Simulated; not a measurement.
# Al3As2: candidate structures, part 3 of 4

Which of 2 starting structures gives the lowest energy for Al3As2? Each is relaxed alike.

DFT PBE, scalar-relativistic, plane waves, PAW. The steps go on from the part before.

## (7) Quick check of gap, pressure and forces (candidate B)

The input, input.yaml:

```yaml
crystal:
  lattice:
    - [1.7626275281, 1.0176534778, 8.1706726955]
    - [-1.7626275281, 1.0176534778, 8.1706726955]
    - [0.0, -2.0353069556, 8.1706726955]
  atoms:
    - { symbol: Al, position: [0.0, 0.0, 0.0] }
    - { symbol: Al, position: [0.2095, 0.2095, 0.2095] }
    - { symbol: Al, position: [0.7905, 0.7905, 0.7905] }
    - { symbol: As, position: [0.4, 0.4, 0.4] }
    - { symbol: As, position: [0.6, 0.6, 0.6] }
basis:
  ecutwfc: 420
kpoints:
  mp_grid: { grid: [6, 6, 6] }
hamiltonian:
  xc: pbe
scf:
  occupations: { method: gaussian, width: 0.1 }
  lower_state_search: "off"
output:
  forces: true
  stress: true
  eigenvalues: true
```

On the command line:

```sh
> dft run input.yaml --threads 1 --pin off --max-ram 2560MiB --backend cpu --events-out ev --progress --plain --runs-dir out
```

The program printed (excerpt; [...] marks lines left out):

```text
Warning: RAYON_NUM_THREADS=1 ignored (pool sized by the plan → 1); use --threads N
[...]
Pseudopotentials: kind: paw
Pseudopotential: Al, paw, valence charge 3, recommended cutoff 420 eV (normal), Al.paw
Pseudopotential: As, paw, valence charge 15, recommended cutoff 420 eV (normal), As.paw
Functional definition: PBE
[...]
Crystal: 5 atoms, lattice volume = 87.937 Å³
[...]
  atom   2  Al     0.00000000    -0.00000000    -1.00423176
  atom   3  Al    -0.00000000     0.00000000     1.00423176
  atom   4  As    -0.00000000    -0.00000000    -0.67539499
  atom   5  As    -0.00000000     0.00000000     0.67539499
[...]
--- Stress (GPa, compression-positive) ---
       11.831167      -0.000000       0.000000
       -0.000000      11.831167      -0.000000
        0.000000      -0.000000       4.122080
  P = ⅓ Tr σ = 9.2615 GPa (92.615 kbar)
--- Band table (eV; the first three rows and the last of 32) ---
[... band rows left out ...]
[...]
```

Run time: 2 s. Hardware: 1 thread of Intel Xeon 6975P-C (Granite Rapids), shared host; peak memory 0.39 GiB.

From the probe: pressure 9.3 GPa, largest force 1.00 eV/Å, gap on this mesh none (metal). With stress or forces this large, a rough relaxation on a coarse mesh goes ahead of the careful one.

## (8) Coarse relaxation (candidate B)

input.yaml: that of step 7 with these lines changed.

```diff
@@ -24 +24,6 @@
   eigenvalues: true
+relax:
+  adjacent_minimum: "off"
+  f_tol: 0.04
+  max_steps: 70
+  cell: { stress_tol: 0.4 }
```

On the command line:

```sh
> dft run input.yaml --threads 1 --pin off --max-ram 2560MiB --backend cpu --events-out ev --progress --plain --runs-dir out
```

The program printed:

```text
Warning: RAYON_NUM_THREADS=1 ignored (pool sized by the plan → 1); use --threads N
basis.fft_grid_basis auto: the FFT boxes are laid along the combinations [[1, 0, -1], [0, 1, -1], [0, 0, 1]] of the cell's own vectors, 3.525, 3.525 and 8.420 Å long. The dense box has 24×24×60 points. Along the cell's own vectors, as sized, it would have 60×60×60, 6.25 times as many. Of the 12 symmetry operations that the crystal satisfies within crystal.symmetry.tolerance (time reversal apart; of a slab, those that keep its plane) the dense box along the cell's own vectors carries 12, and the one as laid loses 8 of those. basis.fft_grid_basis: typed keeps the cell's own vectors: state it where this run's energies or levels are differenced outside the engine with another run's, or held beside a run that keeps those vectors.
[... 9 set-up lines as earlier in the session ...]
Crystal: 5 atoms, lattice volume = 87.937 Å³
Basis set: ecut = 420 eV, 1731 PW (Γ), FFT grids on a1−a3, a2−a3, a3, exchange–correlation on 48×48×120 points (8 copies of the dense FFT grid, shifted against one another)
Bands: 25, of which v1, the nominal top of the filled ones, is band 20 counted from 1 (19 counted from 0)
[... 1 set-up line as earlier in the session ...]
Space group: R-3m (ITA 166), of the structure as read, at distance tolerance 4.4e-5 Å
k-points: 32 of 216
[... 8 set-up lines as earlier in the session ...]
SCF iter   1: F=—  HF=-11324.923680 eV  |F-HF|=—  |Δ(HF+E_count)|=         —  Δρ=2.41e-3  dr2=2.16e-2  ethr=1.77e-3  ⟨swp⟩=6.8  Hψ=3886  notcnv=0
preconditioner: auto → Kerker (q_TF=auto, 2.383 Å⁻¹)  [metal: Δε(μ)=0.114 eV  Ē_g=8.401 eV  σ=0.100 eV  W_gap=0.49  n_scr=24 (ndim 8)  ℏωp=17.3 eV  f_vac=0.000  D(μ)=1.70/eV (n_scr^D=4)]
SCF iter   2: F=—  HF=-11324.921468 eV  |F-HF|=—  |Δ(HF+E_count)|=   2.21e-3  Δρ=1.35e-3  dr2=7.66e-3  ethr=5.54e-5  ⟨swp⟩=1.0  Hψ=1056  notcnv=0
SCF iter   3: F=—  HF=-11324.920794 eV  |F-HF|=—  |Δ(HF+E_count)|=   6.74e-4  Δρ=3.46e-4  dr2=1.49e-4  ethr=1.97e-5  ⟨swp⟩=3.0  Hψ=1396  notcnv=0
SCF iter   4: F=—  HF=-11324.920479 eV  |F-HF|=—  |Δ(HF+E_count)|=   3.16e-4  Δρ=1.83e-4  dr2=5.70e-5  ethr=3.82e-7  ⟨swp⟩=2.0  Hψ=1369  notcnv=0
SCF iter   5: F=—  HF=-11324.920429 eV  |F-HF|=—  |Δ(HF+E_count)|=   4.93e-5  Δρ=6.00e-5  dr2=2.76e-6  ethr=1.46e-7  ⟨swp⟩=2.0  Hψ=1382  notcnv=0
SCF iter   6: F=—  HF=-11324.920424 eV  |F-HF|=—  |Δ(HF+E_count)|=   4.79e-6  Δρ=1.56e-5  dr2=2.86e-7  ethr=7.07e-9  ⟨swp⟩=2.0  Hψ=1382  notcnv=0
SCF iter   7: F=-11324.920424 eV  HF=-11324.920424 eV  |F-HF|=6.85e-9  |Δ(HF+E_count)|=   4.32e-8  Δρ=3.04e-6  dr2=1.86e-8  ethr=2.56e-10  ⟨swp⟩=8.1  Hψ=3414  notcnv=0
SCF 1 converged in 7 iterations: F = -11324.920424 eV  dr2 = 1.86e-8
relax step   1: F+E_penalty+E_count = -11324.92042444 eV  Δ(F+E_penalty+E_count) = +0.000e0 eV  max|allowed force component| = 1.004e0 eV/Å  Δτ_max = 0.0000 Å  P = +9.261 GPa  Ω = 87.937 Å³  (7 SCF iters, dr2 threshold 1.00e-7 eV, accepted)
Crystal: 5 atoms, lattice volume = 94.733 Å³
Basis set: ecut = 420 eV, 1869 PW (Γ), FFT grids on a1−a3, a2−a3, a3, exchange–correlation on 48×48×120 points (8 copies of the dense FFT grid, shifted against one another)
[... 2 set-up lines as earlier in the session ...]
iter 1 solved again at ethr=7.17e-5 eV; its pass at ethr=3.10e-3 eV (dr2=2.80e-2 eV) is discarded
SCF iter   1: F=—  HF=-11325.324910 eV  |F-HF|=—  |Δ(HF+E_count)|=         —  Δρ=3.80e-3  dr2=2.81e-2  ethr=7.17e-5  ⟨swp⟩=2.0  Hψ=5450  notcnv=0
preconditioner: auto → Kerker (q_TF=auto, 2.353 Å⁻¹)  [metal: Δε(μ)=0.039 eV  Ē_g=8.025 eV  σ=0.100 eV  W_gap=0.21  n_scr=22 (ndim 8)  ℏωp=16.6 eV  f_vac=0.000  D(μ)=2.37/eV (n_scr^D=16)]
SCF iter   2: F=—  HF=-11325.322564 eV  |F-HF|=—  |Δ(HF+E_count)|=   2.35e-3  Δρ=2.42e-3  dr2=1.10e-2  ethr=7.17e-5  ⟨swp⟩=1.0  Hψ=800  notcnv=0
SCF iter   3: F=—  HF=-11325.321996 eV  |F-HF|=—  |Δ(HF+E_count)|=   5.68e-4  Δρ=3.92e-4  dr2=1.81e-4  ethr=2.81e-5  ⟨swp⟩=2.1  Hψ=943  notcnv=0
SCF iter   4: F=—  HF=-11325.321824 eV  |F-HF|=—  |Δ(HF+E_count)|=   1.72e-4  Δρ=2.27e-4  dr2=5.50e-5  ethr=4.63e-7  ⟨swp⟩=2.0  Hψ=1420  notcnv=0
SCF iter   5: F=—  HF=-11325.321829 eV  |F-HF|=—  |Δ(HF+E_count)|=   5.12e-6  Δρ=6.94e-5  dr2=7.76e-6  ethr=1.41e-7  ⟨swp⟩=2.5  Hψ=1438  notcnv=0
SCF iter   6: F=—  HF=-11325.321831 eV  |F-HF|=—  |Δ(HF+E_count)|=   1.82e-6  Δρ=2.03e-5  dr2=7.24e-7  ethr=1.99e-8  ⟨swp⟩=2.7  Hψ=1106  notcnv=0
SCF iter   7: F=-11325.321831 eV  HF=-11325.321831 eV  |F-HF|=9.68e-9  |Δ(HF+E_count)|=   7.50e-8  Δρ=3.58e-6  dr2=2.55e-8  ethr=1.28e-9  ⟨swp⟩=6.2  Hψ=3695  notcnv=0
SCF 2 converged in 7 iterations: F = -11325.321831 eV  dr2 = 2.55e-8
relax step   2: F+E_penalty+E_count = -11325.32183122 eV  Δ(F+E_penalty+E_count) = -4.014e-1 eV  max|allowed force component| = 2.190e-1 eV/Å  Δτ_max = 0.0320 Å  P = +1.594 GPa  Ω = 94.733 Å³  energy of the carried Pulay correction = -1.585e-3 eV  (7 SCF iters, dr2 threshold 5.00e-7 eV, accepted)
Crystal: 5 atoms, lattice volume = 96.812 Å³
Basis set: ecut = 420 eV, 1909 PW (Γ), FFT grids on a1−a3, a2−a3, a3, exchange–correlation on 48×48×120 points (8 copies of the dense FFT grid, shifted against one another)
iter 1 solved again at ethr=4.05e-5 eV; its pass at ethr=3.10e-3 eV (dr2=1.58e-2 eV) is discarded
SCF iter   1: F=—  HF=-11325.349044 eV  |F-HF|=—  |Δ(HF+E_count)|=         —  Δρ=2.79e-3  dr2=1.58e-2  ethr=4.05e-5  ⟨swp⟩=2.0  Hψ=5646  notcnv=0
preconditioner: auto → Kerker (q_TF=auto, 2.345 Å⁻¹)  [metal: Δε(μ)=0.070 eV  Ē_g=7.936 eV  σ=0.100 eV  W_gap=0.37  n_scr=28 (ndim 8)  ℏωp=16.5 eV  f_vac=0.000  D(μ)=1.93/eV (n_scr^D=4)]
SCF iter   2: F=—  HF=-11325.347680 eV  |F-HF|=—  |Δ(HF+E_count)|=   1.36e-3  Δρ=1.73e-3  dr2=6.42e-3  ethr=4.05e-5  ⟨swp⟩=1.0  Hψ=800  notcnv=0
SCF iter   3: F=—  HF=-11325.347067 eV  |F-HF|=—  |Δ(HF+E_count)|=   6.13e-4  Δρ=2.66e-4  dr2=6.47e-5  ethr=1.64e-5  ⟨swp⟩=2.3  Hψ=1082  notcnv=0
SCF iter   4: F=—  HF=-11325.346950 eV  |F-HF|=—  |Δ(HF+E_count)|=   1.17e-4  Δρ=1.71e-4  dr2=2.97e-5  ethr=1.66e-7  ⟨swp⟩=2.1  Hψ=1450  notcnv=0
SCF iter   5: F=—  HF=-11325.346945 eV  |F-HF|=—  |Δ(HF+E_count)|=   5.75e-6  Δρ=5.45e-5  dr2=4.82e-6  ethr=7.63e-8  ⟨swp⟩=3.0  Hψ=1531  notcnv=0
SCF iter   6: F=-11325.346944 eV  HF=-11325.346944 eV  |F-HF|=1.11e-7  |Δ(HF+E_count)|=   3.44e-7  Δρ=1.50e-5  dr2=4.13e-7  ethr=1.28e-9  ⟨swp⟩=5.3  Hψ=4630  notcnv=0
SCF 3 converged in 6 iterations: F = -11325.346944 eV  dr2 = 4.13e-7
relax step   3: F+E_penalty+E_count = -11325.34694413 eV  Δ(F+E_penalty+E_count) = -2.511e-2 eV  max|allowed force component| = 2.651e-1 eV/Å  Δτ_max = 0.0330 Å  P = +0.039 GPa  Ω = 96.812 Å³  energy of the carried Pulay correction = -2.046e-3 eV  (6 SCF iters, dr2 threshold 5.00e-7 eV, accepted)
Crystal: 5 atoms, lattice volume = 96.130 Å³
iter 1 solved again at ethr=1.89e-5 eV; its pass at ethr=3.10e-3 eV (dr2=7.37e-3 eV) is discarded
SCF iter   1: F=—  HF=-11325.365279 eV  |F-HF|=—  |Δ(HF+E_count)|=         —  Δρ=1.40e-3  dr2=7.40e-3  ethr=1.89e-5  ⟨swp⟩=2.0  Hψ=5075  notcnv=0
preconditioner: auto → Resta (q_TF=auto, 2.347 Å⁻¹)  ε∞=5.3  [insulator: Δε(μ)=0.116 eV  Ē_g=7.945 eV  σ=0.100 eV  W_gap=0.51  n_scr=28 (ndim 8)  ℏωp=16.5 eV  f_vac=0.000  D(μ)=2.01/eV (n_scr^D=10)  ε∞_Penn≈5.3]
SCF iter   2: F=—  HF=-11325.364321 eV  |F-HF|=—  |Δ(HF+E_count)|=   9.58e-4  Δρ=6.55e-4  dr2=3.12e-4  ethr=1.89e-5  ⟨swp⟩=1.9  Hψ=902  notcnv=0
SCF iter   3: F=—  HF=-11325.364273 eV  |F-HF|=—  |Δ(HF+E_count)|=   4.80e-5  Δρ=2.98e-4  dr2=5.55e-5  ethr=8.00e-7  ⟨swp⟩=1.9  Hψ=880  notcnv=0
SCF iter   4: F=—  HF=-11325.364280 eV  |F-HF|=—  |Δ(HF+E_count)|=   7.27e-6  Δρ=2.90e-5  dr2=9.89e-7  ethr=1.42e-7  ⟨swp⟩=2.3  Hψ=1219  notcnv=0
SCF iter   5: F=-11325.364280 eV  HF=-11325.364280 eV  |F-HF|=1.70e-7  |Δ(HF+E_count)|=   5.75e-7  Δρ=1.64e-5  dr2=2.24e-7  ethr=1.28e-9  ⟨swp⟩=7.9  Hψ=4639  notcnv=0
SCF 4 converged in 5 iterations: F = -11325.364280 eV  dr2 = 2.24e-7
relax step   4: F+E_penalty+E_count = -11325.36427958 eV  Δ(F+E_penalty+E_count) = -1.734e-2 eV  max|allowed force component| = 5.589e-2 eV/Å  Δτ_max = 0.0387 Å  P = +0.258 GPa  Ω = 96.130 Å³  energy of the carried Pulay correction = -1.896e-3 eV  (5 SCF iters, dr2 threshold 5.00e-7 eV, accepted)
Crystal: 5 atoms, lattice volume = 96.638 Å³
Basis set: ecut = 420 eV, 1911 PW (Γ), FFT grids on a1−a3, a2−a3, a3, exchange–correlation on 48×48×120 points (8 copies of the dense FFT grid, shifted against one another)
iter 1 solved again at ethr=2.72e-6 eV; its pass at ethr=3.10e-3 eV (dr2=1.06e-3 eV) is discarded
SCF iter   1: F=—  HF=-11325.365238 eV  |F-HF|=—  |Δ(HF+E_count)|=         —  Δρ=7.67e-4  dr2=1.14e-3  ethr=2.72e-6  ⟨swp⟩=2.0  Hψ=4482  notcnv=0
preconditioner: auto → Kerker (q_TF=auto, 2.345 Å⁻¹)  [metal: Δε(μ)=0.016 eV  Ē_g=7.923 eV  σ=0.100 eV  W_gap=0.09  n_scr=28 (ndim 8)  ℏωp=16.5 eV  f_vac=0.000  D(μ)=2.01/eV (n_scr^D=10)]
SCF iter   2: F=—  HF=-11325.365145 eV  |F-HF|=—  |Δ(HF+E_count)|=   9.27e-5  Δρ=4.48e-4  dr2=4.68e-4  ethr=2.72e-6  ⟨swp⟩=1.0  Hψ=800  notcnv=0
SCF iter   3: F=—  HF=-11325.365097 eV  |F-HF|=—  |Δ(HF+E_count)|=   4.79e-5  Δρ=5.60e-5  dr2=3.33e-6  ethr=1.20e-6  ⟨swp⟩=2.0  Hψ=935  notcnv=0
SCF iter   4: F=—  HF=-11325.365033 eV  |F-HF|=—  |Δ(HF+E_count)|=   6.43e-5  Δρ=1.30e-5  dr2=7.61e-7  ethr=1.18e-9  ⟨swp⟩=8.7  Hψ=4747  notcnv=0
SCF iter   5: F=-11325.365033 eV  HF=-11325.365033 eV  |F-HF|=1.45e-7  |Δ(HF+E_count)|=   9.72e-8  Δρ=6.72e-6  dr2=9.63e-8  ethr=1.18e-9  ⟨swp⟩=4.6  Hψ=2897  notcnv=0
SCF 5 converged in 5 iterations: F = -11325.365033 eV  dr2 = 9.63e-8
relax step   5: F+E_penalty+E_count = -11325.36503264 eV  Δ(F+E_penalty+E_count) = -7.531e-4 eV  max|allowed force component| = 1.708e-2 eV/Å  Δτ_max = 0.0132 Å  P = -0.166 GPa  Ω = 96.638 Å³  energy of the carried Pulay correction = -2.008e-3 eV  (5 SCF iters, dr2 threshold 4.61e-7 eV, accepted)
Basis set: ecut = 420 eV, 1911 PW (Γ), FFT grids on a1−a3, a2−a3, a3, exchange–correlation on 54×54×120 points (8 copies of the dense FFT grid, shifted against one another)
[... 1 set-up line as earlier in the session ...]
iter 1 solved again at ethr=2.11e-8 eV; its pass at ethr=3.10e-3 eV (dr2=8.23e-6 eV) is discarded
SCF iter   1: F=—  HF=-11325.370568 eV  |F-HF|=—  |Δ(HF+E_count)|=         —  Δρ=1.40e-4  dr2=1.98e-6  ethr=2.11e-8  ⟨swp⟩=3.2  Hψ=5892  notcnv=0
preconditioner: auto → Kerker (q_TF=auto, 2.345 Å⁻¹)  [metal: Δε(μ)=0.017 eV  Ē_g=7.920 eV  σ=0.100 eV  W_gap=0.10  n_scr=28 (ndim 8)  ℏωp=16.5 eV  f_vac=0.000  D(μ)=2.01/eV (n_scr^D=10)]
SCF iter   2: F=—  HF=-11325.370613 eV  |F-HF|=—  |Δ(HF+E_count)|=   4.57e-5  Δρ=7.52e-5  dr2=5.81e-7  ethr=5.07e-9  ⟨swp⟩=2.0  Hψ=1423  notcnv=0
SCF iter   3: F=—  HF=-11325.370624 eV  |F-HF|=—  |Δ(HF+E_count)|=   1.11e-5  Δρ=1.61e-5  dr2=3.54e-8  ethr=1.49e-9  ⟨swp⟩=2.0  Hψ=1103  notcnv=0
SCF iter   4: F=—  HF=-11325.370625 eV  |F-HF|=—  |Δ(HF+E_count)|=   4.32e-7  Δρ=1.86e-6  dr2=3.48e-9  ethr=9.08e-11  ⟨swp⟩=2.0  Hψ=1424  notcnv=0
SCF iter   5: F=-11325.370625 eV  HF=-11325.370625 eV  |F-HF|=1.40e-10  |Δ(HF+E_count)|=   4.21e-9  Δρ=3.41e-7  dr2=3.55e-10  ethr=8.21e-12  ⟨swp⟩=4.5  Hψ=2538  notcnv=0
SCF 6 converged in 5 iterations: F = -11325.370625 eV  dr2 = 3.55e-10
relax step   6: F+E_penalty+E_count = -11325.37062482 eV  Δ(F+E_penalty+E_count) = -5.592e-3 eV  max|allowed force component| = 1.734e-2 eV/Å  Δτ_max = 0.0000 Å  P = -0.088 GPa  Ω = 96.638 Å³  stress off target by 2.01e-1 GPa  SCF on the basis re-selected at this cell (its energy is not comparable with the rows above)  (5 SCF iters)
basis re-selected at this cell: Δ(F+E_penalty+E_count) = -5.592e-3 eV, ΔP = +0.077 GPa vs the last step (what re-selecting the basis moved, of the pressure what is left beyond the Pulay correction that the steps carried, after the strain that the cell walked since its last selection, with what the two solves' SCF thresholds leave and, on support functions, any second-order correction that the steps lacked; it is no measure of the basis error at this ecutwfc). The dense FFT grid was sized anew with the basis: this SCF ran on 27×27×60 points, the steps before it on 24×24×60, so part of this shift can come from that change (see relax.cell in the input reference). This SCF's stress stands 2.01e-1 GPa from its target on what of the cell is left free (relax.cell.stress_tol is 4.00e-1 GPa) and its largest allowed force component is 1.73e-2 eV/Å (relax.f_tol is 4.00e-2 eV/Å): within both
SCF converged after 5 iterations
Free energy (F): -11325.370625 eV
Harris-Foulkes:  -11325.370625 eV  (|F-HF|=1.40e-10)
Internal energy: -11325.360561 eV  (E = F + TS)
E sigma→0 (E₀):  -11325.365593 eV
Entropy (-TS):   -0.010063 eV (-2.013 meV/atom)
Fermi energy:    8.395332 eV
--- Per-component energies (eV) ---
  E_band       = -472.160892
  E_kinetic    = 273.069277
  E_local      = -4359.919746  (includes V_loc(G=0)·N_el)
  E_nonlocal   = -1310.066621
  E_hartree    = 2358.395410
  E_xc         = -277.002219
  E_vxc        = -244.751094  (∫ρ·V_xc dr)
  E_paw        = -5072.358259  (= ΣΔE_a)
  E_vpaw       = 452.716881  (= ΣTr[D̂ρ^β])
  E_aug_tail   = 0.000010  (compensation charges beyond the density's cutoff)
  E_ewald      = -2937.478412
  E_smearing   = -0.010063  (= −TS)
  E_closure    = 0.000000  (closes the sum)
  Σ components = -11325.370625   (vs F -11325.370625, Δ=0.00e0)
--- Forces (eV/Å), atoms counted from 1 ---
  atom   1  Al     0.00000000     0.00000000    -0.00000000
  atom   2  Al     0.00000000    -0.00000000     0.00932172
  atom   3  Al    -0.00000000     0.00000000    -0.00932172
  atom   4  As     0.00000000     0.00000000     0.01734328
  atom   5  As    -0.00000000    -0.00000000    -0.01734328
  max |Σ_I F_I| component: 3.40e-18 eV/Å
--- Stress (GPa, compression-positive) ---
       -0.031946      -0.000000       0.000000
       -0.000000      -0.031946      -0.000000
        0.000000      -0.000000      -0.201011
  P = ⅓ Tr σ = -0.0883 GPa (-0.883 kbar)
--- Band table (eV; the first three rows and the last of 32) ---
  k-point 0: bands = ["-26.7754", "-26.7754", "-26.7749", "-26.7749", "-26.7708", "-26.7703", "-26.7563", "-26.7563", "-26.7557", "-26.7557", "-4.5865", "-3.3892", "0.5832", "5.5619", "5.6142", "7.8903", "7.8903", "8.0172", "8.0172", "10.9723", "11.2082", "11.7193", "11.7193", "11.8711", "11.8711"]
  k-point 1: bands = ["-26.7758", "-26.7755", "-26.7752", "-26.7748", "-26.7703", "-26.7699", "-26.7562", "-26.7558", "-26.7556", "-26.7551", "-4.2687", "-3.1357", "0.9792", "4.6977", "5.5775", "6.3216", "7.0705", "7.0778", "7.7219", "9.4921", "10.6042", "11.6023", "12.4846", "12.8426", "13.1009"]
  k-point 2: bands = ["-26.7765", "-26.7757", "-26.7756", "-26.7745", "-26.7695", "-26.7693", "-26.7561", "-26.7559", "-26.7542", "-26.7538", "-3.4035", "-2.5211", "2.0840", "2.5000", "3.6262", "6.2574", "6.3954", "6.5922", "6.9786", "7.5833", "9.2361", "10.7636", "11.5655", "11.6686", "13.0131"]
  k-point 31: bands = ["-26.7754", "-26.7754", "-26.7749", "-26.7749", "-26.7707", "-26.7704", "-26.7563", "-26.7563", "-26.7557", "-26.7557", "-4.4446", "-3.6780", "1.9991", "2.3581", "7.7803", "7.7803", "8.1432", "8.1432", "8.8712", "10.0715", "10.8829", "11.2430", "11.2430", "13.5045", "13.5045"]
--- Relaxed structure (5 steps of the walk, 5 accepted, 1 SCFs on fresh bases) ---
  F+E_penalty+E_count = -11325.37062482 eV   max|allowed force component| = 1.734e-2 eV/Å   (the final SCF, on the basis selected at the relaxed cell)
  cell:  # Å, volume = 96.6383 Å³
    - [1.8886689117930173, 1.0904235046337754, 7.820722772879689]
    - [-1.8886689117930173, 1.0904235046337754, 7.820722772879689]
    - [7.575469036702534e-34, -2.1808470092675507, 7.820722772879689]
  atoms:
    - { symbol: Al, position: [-1.627717465231501e-19, -1.6277174652315002e-19, -1.6277174652315031e-19] }
    - { symbol: Al, position: [0.2079794715351188, 0.2079794715351188, 0.2079794715351188] }
    - { symbol: Al, position: [0.7920205284648811, 0.7920205284648811, 0.7920205284648811] }
    - { symbol: As, position: [0.39877530617698753, 0.39877530617698753, 0.39877530617698753] }
    - { symbol: As, position: [0.6012246938230125, 0.6012246938230125, 0.6012246938230125] }
```

Run time: 13 s. Hardware: 1 thread of Intel Xeon 6975P-C (Granite Rapids), shared host; peak memory 0.42 GiB.

Relaxation path:

```
step  E - E(step 1) (eV/cell)  largest force component (eV/Å)  pressure (GPa)  volume (Å³)
   1                   0.0000                          1.0042            9.26        87.94
   2                  -0.4014                          0.2190            1.59        94.73
   3                  -0.4265                          0.2651            0.04        96.81
   4                  -0.4439                          0.0559            0.26        96.13
   5                  -0.4446                          0.0171           -0.17        96.64
   6                  -0.4502                          0.0173           -0.09        96.64
```

Step 1 is the start. Step 6 repeats the geometry before it on a plane-wave basis chosen anew for that cell, so its energy need not be comparable with the rows above.

Lengths and angles in the start's conventional setting:

|  | before | after | change |
| --- | --- | --- | --- |
| a (Å) | 3.525 | 3.777 | +7.2 % |
| b (Å) | 3.525 | 3.777 | +7.2 % |
| c (Å) | 24.512 | 23.462 | -4.3 % |
| volume (Å³/atom) | 17.59 | 19.33 | +9.9 % |
| shortest distance (Å) | 2.471 | 2.595 | +5.0 % |
| space group (0.01 Å) | R-3m | R-3m | same |

Forces and stress were held to the start's 12 operations: a distortion of lower symmetry was not tested.

(Part 3 of 4 ends here.)
